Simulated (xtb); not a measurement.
# C2H11GeNSi (SMILES CN[SiH2][CH2][GeH3]): GFN1-xTB

Aim: the vertical singlet–triplet gap of C2H11GeNSi at GFN1-xTB, from 2 runs. 

The results are computed with xtb 6.7.1.

17 further runs of the same task are left out: 17 set aside as unsound or not needed.

### Step 1. The system as given

C2H11GeNSi: 16 atoms, total charge 0, spin state singlet. As SMILES, `CN[SiH2][CH2][GeH3]`. Geometry: a GFN2-xTB relaxation, a rough one for these elements and not checked as a minimum. This is one conformer, not always the lowest.

Bond lengths: C1–N2 1.444 Å, N2–Si3 1.721 Å, Si3–C4 1.911 Å, C4–Ge5 1.961 Å, C1–H6 1.088 Å, C1–H7 1.092 Å, C1–H8 1.098 Å, N2–H9 1.009 Å, Si3–H10 1.463 Å, Si3–H11 1.468 Å, C4–H12 1.090 Å, C4–H13 1.090 Å, Ge5–H14 1.497 Å, Ge5–H15 1.502 Å, Ge5–H16 1.500 Å. Some angles: C1–N2–Si3 122.3°, N2–Si3–C4 115.1°, Si3–C4–Ge5 113.2°, C1–N2–H9 111.0°, Si3–N2–H9 116.8°, N2–C1–H6 108.8°, N2–C1–H7 110.1°, N2–C1–H8 112.6°, N2–Si3–H10 104.4°, N2–Si3–H11 106.1°.

### Step 2. Energy and forces at GFN1-xTB

File input.inp:

```
$chrg 0
$spin 0
$end
```

File start.xyz:

```xyz
16
start
C     -0.925020    -1.767210    -1.032930
N      0.387180    -1.532400    -0.478290
Si     1.228140    -0.048750    -0.705840
C      0.296090     1.510710    -0.113200
Ge    -0.347620     1.369140     1.733770
H     -0.955800    -1.362170    -2.041960
H     -1.124620    -2.839260    -1.082400
H     -1.722020    -1.291650    -0.446760
H      0.484930    -1.977330     0.422250
H      2.468420    -0.213800     0.052590
H      1.438020     0.082820    -2.153170
H      0.946630     2.381320    -0.190940
H     -0.558610     1.701200    -0.762980
H      0.760680     1.107200     2.704880
H     -1.037830     2.623520     2.188770
H     -1.338570     0.256670     1.906190
```

Launch:

```
$ xtb start.xyz --gfn 1 -I input.inp --json --grad --parallel 1 | tee run.log
```

The program printed:

```text
* xtb version 6.7.1
[...]
          :  # basis functions                  54          :
[...]
          :  # electrons                        32          :
[...]
          :  Hamiltonian                  GFN1-xTB          :
[...]
          :  net charge                          0          :
          :  unpaired electrons                  0          :
[...]
   *** convergence criteria satisfied after 12 iterations ***
[...]
         ::                     SUMMARY                     ::
         :::::::::::::::::::::::::::::::::::::::::::::::::::::
         :: total energy             -16.898710123971 Eh    ::
         :: gradient norm              0.033185145667 Eh/a0 ::
         :: HOMO-LUMO gap              4.779252495718 eV    ::
         ::.................................................::
         :: SCC energy               -17.078035018220 Eh    ::
         :: -> electrostatic           0.035793709964 Eh    ::
         :: repulsion energy           0.185708161810 Eh    ::
         :: dispersion energy         -0.006383267561 Eh    ::
         :: halogen bond corr.         0.000000000000 Eh    ::
         :: add. restraining           0.000000000000 Eh    ::
         :: total charge              -0.000000000000 e     ::
         :::::::::::::::::::::::::::::::::::::::::::::::::::::
[...]
        16        2.0000           -0.4065559             -11.0630 (HOMO)
        17                         -0.2309216              -6.2837 (LUMO)
[...]
     #   Z sym  total        # sym  WBO       # sym  WBO       # sym  WBO
 ---------------------------------------------------------------------------
     1   6 C    3.975 --     7 H    0.987     6 H    0.983     8 H    0.971
                             2 N    0.960
     2   7 N    3.239 --     3 Si   1.301     1 C    0.960     9 H    0.911
     3  14 Si   4.452 --     2 N    1.301     4 C    0.996    11 H    0.928
                            10 H    0.910     5 Ge   0.115
     4   6 C    3.953 --     5 Ge   1.003     3 Si   0.996    13 H    0.901
                            12 H    0.901
     5  32 Ge   4.024 --     4 C    1.003    16 H    0.920    14 H    0.920
                            15 H    0.914     3 Si   0.115
     6   1 H    1.006 --     1 C    0.983
     7   1 H    1.012 --     1 C    0.987
     8   1 H    1.007 --     1 C    0.971
     9   1 H    0.960 --     2 N    0.911
[...]
          | TOTAL ENERGY              -16.898710123971 Eh   |
          | GRADIENT NORM               0.033185145667 Eh/α |
          | HOMO-LUMO GAP               4.779252495718 eV   |
           -------------------------------------------------
[...]
```

Standard error:

```text
normal termination of xtb
```

Wall time 0.046 s (1 thread of AMD EPYC 9R45 (Zen 5), shared host).

### Step 3. The triplet

File geom.xyz:

```xyz
16

C     -0.92502000    -1.76721000    -1.03293000
N      0.38718000    -1.53240000    -0.47829000
Si     1.22814000    -0.04875000    -0.70584000
C      0.29609000     1.51071000    -0.11320000
Ge    -0.34762000     1.36914000     1.73377000
H     -0.95580000    -1.36217000    -2.04196000
H     -1.12462000    -2.83926000    -1.08240000
H     -1.72202000    -1.29165000    -0.44676000
H      0.48493000    -1.97733000     0.42225000
H      2.46842000    -0.21380000     0.05259000
H      1.43802000     0.08282000    -2.15317000
H      0.94663000     2.38132000    -0.19094000
H     -0.55861000     1.70120000    -0.76298000
H      0.76068000     1.10720000     2.70488000
H     -1.03783000     2.62352000     2.18877000
H     -1.33857000     0.25667000     1.90619000
```

Launch:

```
$ xtb geom.xyz -u 2 --gfn 1 --grad --json > out.txt 2> xtb.err
```

The program printed:

```text
* xtb version 6.7.1
[...]
          :  # basis functions                  54          :
[...]
          :  # electrons                        32          :
[...]
          :  Hamiltonian                  GFN1-xTB          :
[...]
          :  net charge                          0          :
          :  unpaired electrons                  2          :
[...]
   *** convergence criteria satisfied after 15 iterations ***
[...]
         ::                     SUMMARY                     ::
         :::::::::::::::::::::::::::::::::::::::::::::::::::::
         :: total energy             -16.690124736259 Eh    ::
         :: gradient norm              0.071792448210 Eh/a0 ::
         :: HOMO-LUMO gap              0.379890384171 eV    ::
         ::.................................................::
         :: SCC energy               -16.869449630508 Eh    ::
         :: -> electrostatic           0.020250856754 Eh    ::
         :: repulsion energy           0.185708161810 Eh    ::
         :: dispersion energy         -0.006383267561 Eh    ::
         :: halogen bond corr.         0.000000000000 Eh    ::
         :: add. restraining           0.000000000000 Eh    ::
         :: total charge              -0.000000000000 e     ::
         :::::::::::::::::::::::::::::::::::::::::::::::::::::
[...]
        17        0.9994           -0.2018303              -5.4921 (HOMO)
        18        0.0006           -0.1878696              -5.1122 (LUMO)
[...]
     #   Z sym  total        # sym  WBO       # sym  WBO       # sym  WBO
 ---------------------------------------------------------------------------
     1   6 C    3.968 --     2 N    0.992     6 H    0.984     7 H    0.971
                             8 H    0.949
     2   7 N    3.349 --     3 Si   1.156     1 C    0.992     9 H    0.891
                             4 C    0.159
     3  14 Si   4.515 --     2 N    1.156    10 H    0.924    11 H    0.892
                             4 C    0.877     5 Ge   0.364
     4   6 C    3.865 --    13 H    0.926    12 H    0.922     3 Si   0.877
                             5 Ge   0.846     2 N    0.159
     5  32 Ge   4.199 --    14 H    0.936    16 H    0.936    15 H    0.867
                             4 C    0.846     3 Si   0.364
     6   1 H    1.010 --     1 C    0.984
     7   1 H    1.007 --     1 C    0.971
     8   1 H    1.021 --     1 C    0.949
[...]
          | TOTAL ENERGY              -16.690124736259 Eh   |
          | GRADIENT NORM               0.071792448210 Eh/α |
          | HOMO-LUMO GAP               0.379890384171 eV   |
           -------------------------------------------------
[...]
```

Standard error:

```text
normal termination of xtb
```

It took 0.05 s on 1 thread of AMD EPYC 9R45 (Zen 5), shared host.

### Step 4. Summary of results

At GFN1-xTB:

| quantity | value |
| --- | --- |
| singlet: total energy | -16.89871 Eh |
| singlet: dipole moment | 1.14 D |
| singlet: HOMO energy | -11.06 eV |
| singlet: LUMO energy | -6.28 eV |
| singlet: HOMO–LUMO gap | 4.78 eV |
| singlet: dispersion energy | -16.76 kJ/mol |
| singlet: largest force on an atom | 1.023 eV/Å |
| triplet: total energy | -16.69012 Eh |
| triplet: dipole moment | 4.56 D |
| triplet: HOMO energy (partly filled) | -5.49 eV |
| triplet: LUMO energy | -5.11 eV |
| triplet: dispersion energy | -16.76 kJ/mol |
| triplet: largest force on an atom | 2.561 eV/Å |
| vertical energy of the triplet above the singlet | 5.676 eV |

What this shows: The method runs without spin polarisation, so open shells lack the exchange term that lowers high spin: such gaps come out too high and can have the wrong sign. The largest force (singlet) is 1.02 eV/Å: the shape isn't a stationary point for this species at this level. At this shape the triplet lies 5.68 eV (131 kcal/mol) above the singlet. Mulliken charges (triplet) run from -0.28 on N2 to +0.24 on Si3.
